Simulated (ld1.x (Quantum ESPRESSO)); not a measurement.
# Pseudopotential generation for francium: TM, PBE

Task: generate the file, and judge it by its errors in other configurations, its logarithmic derivatives, its ghosts and its cutoff.

Method: ld1.x (Quantum ESPRESSO) 7.5, PBE, scalar-relativistic.

### Step 1. The design

Typed settings, in words:

| Quantity | Value |
| --- | --- |
| element | francium (Fr, Z = 87) |
| type | norm-conserving Troullier–Martins (Kleinman–Bylander form) |
| frozen core | [Rn] |
| valence charge | 1 |
| reference configuration | 6d0 7s0.75 7p0.25 |
| partial waves | 7s (bound): rc 4.20 bohr; 6d (bound, empty): rc 4.20 bohr; 7p (bound): rc 4.20 bohr |
| local potential | the p channel |
| core correction | not asked for |

An earlier all-electron run gives the scale for the radii.

All-electron outer shells of the reference configuration (PBE, scalar-relativistic, ld1.x):

| shell | level (eV) | outermost node (bohr) | outermost maximum (bohr) |
| --- | --- | --- | --- |
| 6s | -28.85 | 0.88 | 1.58 |
| 6p | -12.59 | 1.01 | 1.93 |
| 7s | -2.38 | 2.12 | 4.52 |
| 7p | -0.80 | 2.80 | 7.09 |
| 6d | -0.44 | 1.29 | 4.36 |

### Step 2. Generating the potential

File Fr.in:

```
 &input
   title='Fr', zed=87., rel=1, dft='PBE', iswitch=3,
   config='[Rn] 6d0 7s0.75 7p0.25',
   nld=3, rlderiv=4.55, eminld=-2.0, emaxld=5.0, deld=0.02
 /
 &inputp
   pseudotype=2, tm=.true., lloc=1,
   nlcc=.false.,
   file_pseudopw='Fr.UPF', file_wfcaegen='ae.wfc', file_wfcncgen='nc.wfc', file_beta='beta', file_chi='chi'
 /
3
7S  1  0   0.75   0.00  4.20  4.20  0.0
6D  3  2   0.00   0.00  4.20  4.20  0.0
7P  2  1   0.25   0.00  4.20  4.20  0.0
 &test
   configts(1)='6d0 7s0.75 7p0.25'
 /
```

The run is started by

```
ld1.x < Fr.in > Fr.out
```

The output, Fr.out (without the banner and most projector matrices):

```text
     Program LD1 v.7.5
     --------------------------- All-electron run ----------------------------

     Fr
     scalar relativistic calculation

     atomic number is 87.00
     dft =PBE   lsd =0 sic =0 latt =0  beta=0.20 tr2=1.0E-14
     Exchange-correlation= PBE
                           (   1   4   3   4   0   0   0)
     mesh =1287 r(mesh) = 100.39294 a.u. xmin = -7.00 dx = 0.01250
     1 Ry =  13.60569312 eV, c = 137.03599908

     n l     nl                  e(Ry)          e(Ha)          e(eV)
     1 0     1S 1( 2.00)     -7454.2844     -3727.1422   -101420.7057
     2 0     2S 1( 2.00)     -1363.6735      -681.8367    -18553.7228
     2 1     2P 1( 6.00)     -1152.1512      -576.0756    -15675.8152
     3 0     3S 1( 2.00)      -336.3990      -168.1995     -4576.9418
     3 1     3P 1( 6.00)      -276.8147      -138.4073     -3766.2556
     4 0     4S 1( 2.00)       -81.4118       -40.7059     -1107.6634
     4 1     4P 1( 6.00)       -61.9191       -30.9595      -842.4522
     3 2     3D 1(10.00)      -220.8003      -110.4001     -3004.1408
     5 0     5S 1( 2.00)       -16.3296        -8.1648      -222.1753
     5 1     5P 1( 6.00)       -10.5789        -5.2895      -143.9336
     4 2     4D 1(10.00)       -40.8477       -20.4238      -555.7611
     6 0     6S 1( 2.00)        -2.1201        -1.0600       -28.8450
     5 2     5D 1(10.00)        -4.2636        -2.1318       -58.0093
     4 3     4F 1(14.00)       -17.9752        -8.9876      -244.5647
     6 1     6P 1( 6.00)        -0.9251        -0.4625       -12.5860
     6 2     6D 1( 0.00)        -0.0322        -0.0161        -0.4386
     7 0     7S 1( 0.75)        -0.1751        -0.0875        -2.3823
     7 1     7P 1( 0.25)        -0.0586        -0.0293        -0.7975

     final scf error:  2.5E-15 reached in  26 iterations

     Etot =  -48517.179737 Ry,  -24258.589869 Ha, -660109.858701 eV

     Ekin =   55907.737145 Ry,   27953.868573 Ha,  760663.514798 eV
     Encl = -121917.222955 Ry,  -60958.611477 Ha,-1658768.321927 eV
     Eh   =   18348.033303 Ry,    9174.016651 Ha,  249637.710526 eV
     Exc  =    -855.727231 Ry,    -427.863615 Ha,  -11642.762098 eV

     normalization and overlap integrals

     s(1S/1S) =  1.000000  <r> =   0.0148  <r2> =    0.0003  r(max) =   0.0090
     s(2S/2S) =  1.000000  <r> =   0.0622  <r2> =    0.0046  r(max) =   0.0528
     s(2P/2P) =  1.000000  <r> =   0.0572  <r2> =    0.0040  r(max) =   0.0443
     s(3S/3S) =  1.000000  <r> =   0.1604  <r2> =    0.0295  r(max) =   0.1491
     s(3P/3P) =  1.000000  <r> =   0.1635  <r2> =    0.0310  r(max) =   0.1491
     s(4S/4S) =  1.000000  <r> =   0.3501  <r2> =    0.1382  r(max) =   0.3317
     s(4P/4P) =  1.000000  <r> =   0.3751  <r2> =    0.1597  r(max) =   0.3531
     s(3D/3D) =  1.000000  <r> =   0.1484  <r2> =    0.0258  r(max) =   0.1220
     s(5S/5S) =  1.000000  <r> =   0.7497  <r2> =    0.6284  r(max) =   0.7023
     s(5P/5P) =  1.000000  <r> =   0.8475  <r2> =    0.8070  r(max) =   0.7859
     s(4D/4D) =  1.000000  <r> =   0.3914  <r2> =    0.1764  r(max) =   0.3576
     s(6S/6S) =  1.000000  <r> =   1.7619  <r2> =    3.4815  r(max) =   1.5826
     s(5D/5D) =  1.000000  <r> =   1.0341  <r2> =    1.2213  r(max) =   0.9018
     s(4F/4F) =  1.000000  <r> =   0.3972  <r2> =    0.1863  r(max) =   0.3156
     s(6P/6P) =  1.000000  <r> =   2.2554  <r2> =    5.7754  r(max) =   1.9330
     s(6D/6D) =  1.000000  <r> =   7.0276  <r2> =   63.3625  r(max) =   4.3562
     s(7S/7S) =  1.000000  <r> =   5.4782  <r2> =   34.2883  r(max) =   4.5226
     s(7P/7P) =  1.000000  <r> =   8.5526  <r2> =   83.9191  r(max) =   7.0929

     ------------------------ End of All-electron run ------------------------

     --------------------- Generating NC pseudopotential ---------------------

      Generating local pot.: lloc=1, matching radius rcloc =   4.2000

      Wfc   7S  rcut= 4.196  Using Troullier-Martins method

      Wfc   6D  rcut= 4.196  Using Troullier-Martins method

     ------------------- End of pseudopotential generation -------------------

     [... the all-electron block is printed once more ...]


     Computing logarithmic derivative in   4.55107
     Computing logarithmic derivative in   4.55107
     Computing the partial wave expansion
     R is outside the sphere for l=    0 j= 0.00
       no projector for channel:   1
     R is outside the sphere for l=    2 j= 0.00

     ---------------------- Testing the pseudopotential ----------------------

     Fr
     scalar relativistic calculation

     atomic number is 87.00   valence charge is  1.00
     dft =PBE   lsd =0 sic =0 latt =0  beta=0.20 tr2=1.0E-14
     mesh =1287 r(mesh) = 100.39294 xmin = -7.00 dx = 0.01250

     n l     nl             e AE (Ry)        e PS (Ry)    De AE-PS (Ry)
     3 2     6D   1( 0.00)       -0.03224       -0.03224       -0.00000
     1 0     7S   1( 0.75)       -0.17509       -0.17509        0.00000
     2 1     7P   1( 0.25)       -0.05861       -0.05882        0.00021

     eps = 3.4E-15  iter = 37

     Etot =  -48517.179737 Ry,  -24258.589869 Ha, -660109.858701 eV
     Etotps =    -0.250272 Ry,      -0.125136 Ha,      -3.405117 eV

     Ekin =       0.095000 Ry,       0.047500 Ha,       1.292537 eV
     Encl =      -0.212624 Ry,      -0.106312 Ha,      -2.892892 eV
     Ehrt =       0.145348 Ry,       0.072674 Ha,       1.977556 eV
     Ecxc =      -0.140929 Ry,      -0.070465 Ha,      -1.917440 eV
     Epseu=      -0.137066 Ry,      -0.068533 Ha,      -1.864878 eV

     ---------------------- End of pseudopotential test ----------------------
```

Run time: 5.8 s. Hardware: 1 thread, shared host. This counts the later configuration tests of the new file too.

All-electron and pseudo partial waves u(r) = r·R(r), from the program's wave files:

```csv
r (bohr),7s AE,7s PS
0.210,-0.0496,0.0075
0.420,0.0308,0.0155
0.630,0.1314,0.0244
0.840,0.0150,0.0347
1.050,-0.1284,0.0469
1.260,-0.2067,0.0617
1.470,-0.2132,0.0798
1.680,-0.1683,0.1017
1.890,-0.0941,0.1281
2.100,-0.0075,0.1591
2.310,0.0801,0.1945
2.520,0.1622,0.2337
2.730,0.2349,0.2751
2.940,0.2970,0.3168
3.150,0.3483,0.3565
3.360,0.3893,0.3920
3.570,0.4211,0.4217
3.780,0.4445,0.4446
3.990,0.4609,0.4609
4.200,0.4710,0.4710
4.410,0.4760,0.4760
4.620,0.4765,0.4765
4.830,0.4734,0.4734
5.040,0.4674,0.4674
5.250,0.4590,0.4590
5.460,0.4486,0.4486
```

### Step 3. Transferability test

File Fr.test.in:

```
 &input
   title='Fr', zed=87., rel=1, dft='PBE', iswitch=2,
   config='[Rn] 6d0 7s0.75 7p0.25'
 /
 &test
   file_pseudo='Fr.UPF', nconf=6,
   configts(1)='6d0 7s0.75 7p0.25',
   configts(2)='6d0 7s1 7p0',
   configts(3)='6d0 7s0.5 7p0',
   configts(4)='6d0 7s0 7p1',
   configts(5)='6d0.5 7s0.5 7p0',
   configts(6)='6d1 7s0 7p0'
 /
```

The run is started by

```
ld1.x < Fr.test.in > Fr.test.out
```

Fr.test.out, the pseudopotential blocks, each with the warnings that came before it:

```text
     ---------------------- Testing the pseudopotential ----------------------

     Fr
     scalar relativistic calculation

     atomic number is 87.00   valence charge is  1.00
     dft =PBE   lsd =0 sic =0 latt =0  beta=0.20 tr2=1.0E-14
     mesh =1287 r(mesh) = 100.39294 xmin = -7.00 dx = 0.01250

     n l     nl             e AE (Ry)        e PS (Ry)    De AE-PS (Ry)
     3 2     6D   1( 0.00)       -0.03224       -0.03224       -0.00000
     1 0     7S   1( 0.75)       -0.17509       -0.17509        0.00000
     2 1     7P   1( 0.25)       -0.05861       -0.05882        0.00021

     eps = 4.6E-15  iter = 41

     Etot =  -48517.179737 Ry,  -24258.589869 Ha, -660109.858700 eV
     Etotps =    -0.250272 Ry,      -0.125136 Ha,      -3.405117 eV

     Ekin =       0.095000 Ry,       0.047500 Ha,       1.292537 eV
     Encl =      -0.212624 Ry,      -0.106312 Ha,      -2.892892 eV
     Ehrt =       0.145348 Ry,       0.072674 Ha,       1.977556 eV
     Ecxc =      -0.140929 Ry,      -0.070465 Ha,      -1.917440 eV
     Epseu=      -0.137066 Ry,      -0.068533 Ha,      -1.864878 eV

     ---------------------- End of pseudopotential test ----------------------

     ---------------------- Testing the pseudopotential ----------------------

     Fr
     scalar relativistic calculation

     atomic number is 87.00   valence charge is  1.00
     dft =PBE   lsd =0 sic =0 latt =0  beta=0.20 tr2=1.0E-14
     mesh =1287 r(mesh) = 100.39294 xmin = -7.00 dx = 0.01250

     n l     nl             e AE (Ry)        e PS (Ry)    De AE-PS (Ry)
     3 2     6D   1( 0.00)       -0.01618       -0.01708        0.00090
     1 0     7S   1( 1.00)       -0.15944       -0.16089        0.00145
     2 1     7P   1( 0.00)       -0.04450       -0.04256       -0.00194

     eps = 3.9E-15  iter = 29

     Etot =  -48517.208602 Ry,  -24258.604301 Ha, -660110.251427 eV
     Etotps =    -0.279575 Ry,      -0.139788 Ha,      -3.803814 eV
     dEtot_ae =      -0.028865 Ry
     dEtot_ps =      -0.029304 Ry,   Delta E=       0.000439 Ry

     Ekin =       0.093455 Ry,       0.046728 Ha,       1.271525 eV
     Encl =      -0.193575 Ry,      -0.096788 Ha,      -2.633723 eV
     Ehrt =       0.165416 Ry,       0.082708 Ha,       2.250593 eV
     Ecxc =      -0.161055 Ry,      -0.080528 Ha,      -2.191269 eV
     Epseu=      -0.183816 Ry,      -0.091908 Ha,      -2.500941 eV

     ---------------------- End of pseudopotential test ----------------------

     ---------------------- Testing the pseudopotential ----------------------

     Fr
     scalar relativistic calculation

     atomic number is 87.00   valence charge is  1.00
     dft =PBE   lsd =0 sic =0 latt =0  beta=0.20 tr2=1.0E-14
     mesh =1287 r(mesh) = 100.39294 xmin = -7.00 dx = 0.01250

     n l     nl             e AE (Ry)        e PS (Ry)    De AE-PS (Ry)
     3 2     6D   1( 0.00)       -0.14647       -0.13941       -0.00707  !
     1 0     7S   1( 0.50)       -0.29443       -0.28726       -0.00717  !
     2 1     7P   1( 0.00)       -0.14746       -0.14238       -0.00507  !

     eps = 3.0E-15  iter = 32

     Etot =  -48517.095869 Ry,  -24258.547934 Ha, -660108.717608 eV
     Etotps =    -0.167405 Ry,      -0.083703 Ha,      -2.277662 eV
     dEtot_ae =       0.083869 Ry
     dEtot_ps =       0.082866 Ry,   Delta E=       0.001002 Ry

     Ekin =       0.055339 Ry,       0.027670 Ha,       0.752927 eV
     Encl =      -0.086512 Ry,      -0.043256 Ha,      -1.177050 eV
     Ehrt =       0.044069 Ry,       0.022034 Ha,       0.599585 eV
     Ecxc =      -0.070379 Ry,      -0.035190 Ha,      -0.957560 eV
     Epseu=      -0.109922 Ry,      -0.054961 Ha,      -1.495564 eV

     ---------------------- End of pseudopotential test ----------------------

     BEWARE! Errors in PS-KS equations
     ---------------------- Testing the pseudopotential ----------------------

     Fr
     scalar relativistic calculation

     atomic number is 87.00   valence charge is  1.00
     dft =PBE   lsd =0 sic =0 latt =0  beta=0.20 tr2=1.0E-14
     mesh =1287 r(mesh) = 100.39294 xmin = -7.00 dx = 0.01250

     n l     nl             e AE (Ry)        e PS (Ry)    De AE-PS (Ry)
     3 2     6D   1( 0.00)       -0.07445       -0.06277       -0.01168  !
     1 0     7S   1( 0.00)       -0.21564       -0.19134       -0.02429  !
     2 1     7P   1( 1.00)       -0.09354       -0.00000       -0.09354  !

     eps = 5.5E-15  iter =166

     Etot =  -48517.090508 Ry,  -24258.545254 Ha, -660108.644678 eV
     Etotps =    -0.052070 Ry,      -0.026035 Ha,      -0.708449 eV
     dEtot_ae =       0.089229 Ry
     dEtot_ps =       0.198201 Ry,   Delta E=      -0.108973 Ry

     Ekin =       0.572013 Ry,       0.286006 Ha,       7.782627 eV
     Encl =      -0.594407 Ry,      -0.297203 Ha,      -8.087319 eV
     Ehrt =       0.085256 Ry,       0.042628 Ha,       1.159962 eV
     Ecxc =      -0.114931 Ry,      -0.057466 Ha,      -1.563719 eV

     ---------------------- End of pseudopotential test ----------------------

     ---------------------- Testing the pseudopotential ----------------------

     Fr
     scalar relativistic calculation

     atomic number is 87.00   valence charge is  1.00
     dft =PBE   lsd =0 sic =0 latt =0  beta=0.20 tr2=1.0E-14
     mesh =1287 r(mesh) = 100.39294 xmin = -7.00 dx = 0.01250

     n l     nl             e AE (Ry)        e PS (Ry)    De AE-PS (Ry)
     3 2     6D   1( 0.50)       -0.03218       -0.03247        0.00029
     1 0     7S   1( 0.50)       -0.17401       -0.17112       -0.00289
     2 1     7P   1( 0.00)       -0.05901       -0.05563       -0.00338

     eps = 3.2E-15  iter = 25

     Etot =  -48517.137554 Ry,  -24258.568777 Ha, -660109.284763 eV
     Etotps =    -0.209145 Ry,      -0.104572 Ha,      -2.845561 eV
     dEtot_ae =       0.042184 Ry
     dEtot_ps =       0.041127 Ry,   Delta E=       0.001057 Ry

     Ekin =       0.229741 Ry,       0.114870 Ha,       3.125779 eV
     Encl =      -0.170154 Ry,      -0.085077 Ha,      -2.315059 eV
     Ehrt =       0.149047 Ry,       0.074523 Ha,       2.027886 eV
     Ecxc =      -0.142900 Ry,      -0.071450 Ha,      -1.944260 eV
     Epseu=      -0.274878 Ry,      -0.137439 Ha,      -3.739907 eV

     ---------------------- End of pseudopotential test ----------------------

     ---------------------- Testing the pseudopotential ----------------------

     Fr
     scalar relativistic calculation

     atomic number is 87.00   valence charge is  1.00
     dft =PBE   lsd =0 sic =0 latt =0  beta=0.20 tr2=1.0E-14
     mesh =1287 r(mesh) = 100.39294 xmin = -7.00 dx = 0.01250

     n l     nl             e AE (Ry)        e PS (Ry)    De AE-PS (Ry)
     3 2     6D   1( 1.00)       -0.04481       -0.04316       -0.00165
     1 0     7S   1( 0.00)       -0.18510       -0.17586       -0.00924  !
     2 1     7P   1( 0.00)       -0.07113       -0.02134       -0.04979  !

     eps = 9.9E-15  iter = 14

     Etot =  -48517.067018 Ry,  -24258.533509 Ha, -660108.325081 eV
     Etotps =    -0.141081 Ry,      -0.070541 Ha,      -1.919510 eV
     dEtot_ae =       0.112719 Ry
     dEtot_ps =       0.109190 Ry,   Delta E=       0.003529 Ry

     Ekin =       0.380519 Ry,       0.190260 Ha,       5.177229 eV
     Encl =      -0.145872 Ry,      -0.072936 Ha,      -1.984696 eV
     Ehrt =       0.136398 Ry,       0.068199 Ha,       1.855784 eV
     Ecxc =      -0.130654 Ry,      -0.065327 Ha,      -1.777636 eV
     Epseu=      -0.381472 Ry,      -0.190736 Ha,      -5.190192 eV

     ---------------------- End of pseudopotential test ----------------------
```

1 test gave no usable energy difference (6d0 7s0 7p1).

The tests as a table, with energies relative to 6d0 7s0.75 7p0.25.

```csv
valence configuration,charge,ΔE all-electron (eV),error AE − PS (meV)
6d0 7s1 7p0,0,-0.393,+6.0
6d0 7s0.5 7p0,+0.5,1.141,+14
6d0.5 7s0.5 7p0,0,0.574,+14
6d1 7s0 7p0,0,1.534,+48
```

### Step 4. Scattering by logarithmic derivatives

Taken from the files of the generation run. The phase is arctan(r·u′/u) with u = r·R, unwrapped, with energies in Ry. A pole is an energy at which the radial function vanishes at the test radius. The pseudo phase is shifted by a multiple of π to meet the all-electron one at the reference energy. Levels narrower than the energy grid can be missing from the poles. The last column is the largest difference on the grid between −1 and +1 Ry.

```tsv
channel	radius (bohr)	reference (Ry)	poles AE	poles PS	window around the reference with phases within 0.05 rad (Ry)	largest difference near zero (rad)
s	4.55	-0.18	0.65, 3.83	0.68, 2.86	below 1.8	0.009
p	4.55	-0.06	-0.88, 1.43, 4.88	0.20, 2.25, 4.75	-0.6 to 0.0	2.632
d	4.55	-0.03	0.40, 2.77	0.46, 3.17	below 0.6	0.095
```

Phases (rad) along the scan:

```csv
E (Ry),p AE,p PS,s AE,s PS
-2.00,1.401,-1.732,1.410,1.406
-1.52,1.364,-1.755,1.368,1.369
-1.04,1.152,-1.792,1.304,1.306
-0.56,-1.811,-1.859,1.117,1.119
-0.08,-2.050,-2.051,-0.619,-0.618
0.40,-3.712,-5.378,-1.479,-1.473
0.88,-4.548,-7.180,-1.630,-1.621
1.36,-4.699,-7.655,-1.757,-1.742
1.84,-4.787,-7.787,-2.154,-2.233
2.32,-4.900,-7.865,-4.232,-4.494
2.80,-5.353,-7.952,-4.566,-4.697
3.28,-7.451,-8.333,-4.656,-4.803
3.76,-7.719,-10.783,-4.707,-5.003
4.24,-7.798,-10.937,-4.747,-6.923
4.72,-7.842,-10.993,-4.793,-7.647
```

### Step 5. Plane-wave convergence, by spherical Bessel functions

A separate test, outside the generator: the pseudo-atom's Hamiltonian at the reference potential is diagonalised in spherical Bessel functions j_l(qr) that vanish at 20 bohr, with q² up to the cutoff.

All-electron valence levels (Ry): 7s -0.1751, 6d -0.0322, 7p -0.0586. The lowest levels of each channel (Ry) by cutoff; the last column sums, over occupied levels, occupation times the distance from the level at 400 Ry. A positive value at high cutoff is not a bound level.

```csv
cutoff (Ry),s #1,s #2,d #1,p #1,f #1,Σ f·Δε (mRy)
6,-2.1929,-0.1750,-0.0311,-0.0567,0.0636,0.3
8,-2.2328,-0.1751,-0.0314,-0.0571,0.0636,0.2
10,-2.2442,-0.1751,-0.0314,-0.0573,0.0636,0.1
400,-2.2515,-0.1751,-0.0314,-0.0577,0.0636,0.0
```

The sum stays within 10 mRy from 6 Ry or less and within 1 mRy from 6 Ry or less. The sum leaves out empty levels, which can need more. Ghost test: ghost state, bound below the all-electron valence or empty levels of the same l: s at -30.6 eV.

### Step 6. Outcome

| quantity | value |
| --- | --- |
| cutoffs for 10 and 1 mRy, occupied levels | 6 Ry or less and 6 Ry or less |
| bound ghosts | s at -30.63 eV |
| largest test error (AE − PS) | +48 meV, for 6d1 7s0 7p0 (1 test unsolved) |
| largest phase difference near zero energy, channels read | 2.632 rad |

A bound ghost (s) makes it unfit for use: electrons can fall into a state that the atom doesn't have. By total energies transferability is fair where solved: the largest error is 48 meV on 1.5 eV, for 6d1 7s0 7p0. Of the tests 1 gave no usable energy difference, which is a warning in itself. By its cutoff, 6 Ry or less for the looser tolerance, it is soft on the atom at that tolerance. Near zero energy the largest phase difference among the channels read is 2.63 rad, in the p channel. The pseudo curves have a pole with no partner nearby in the atom's: p at 0.20 Ry. At positive energy that is a spurious or a displaced resonance.
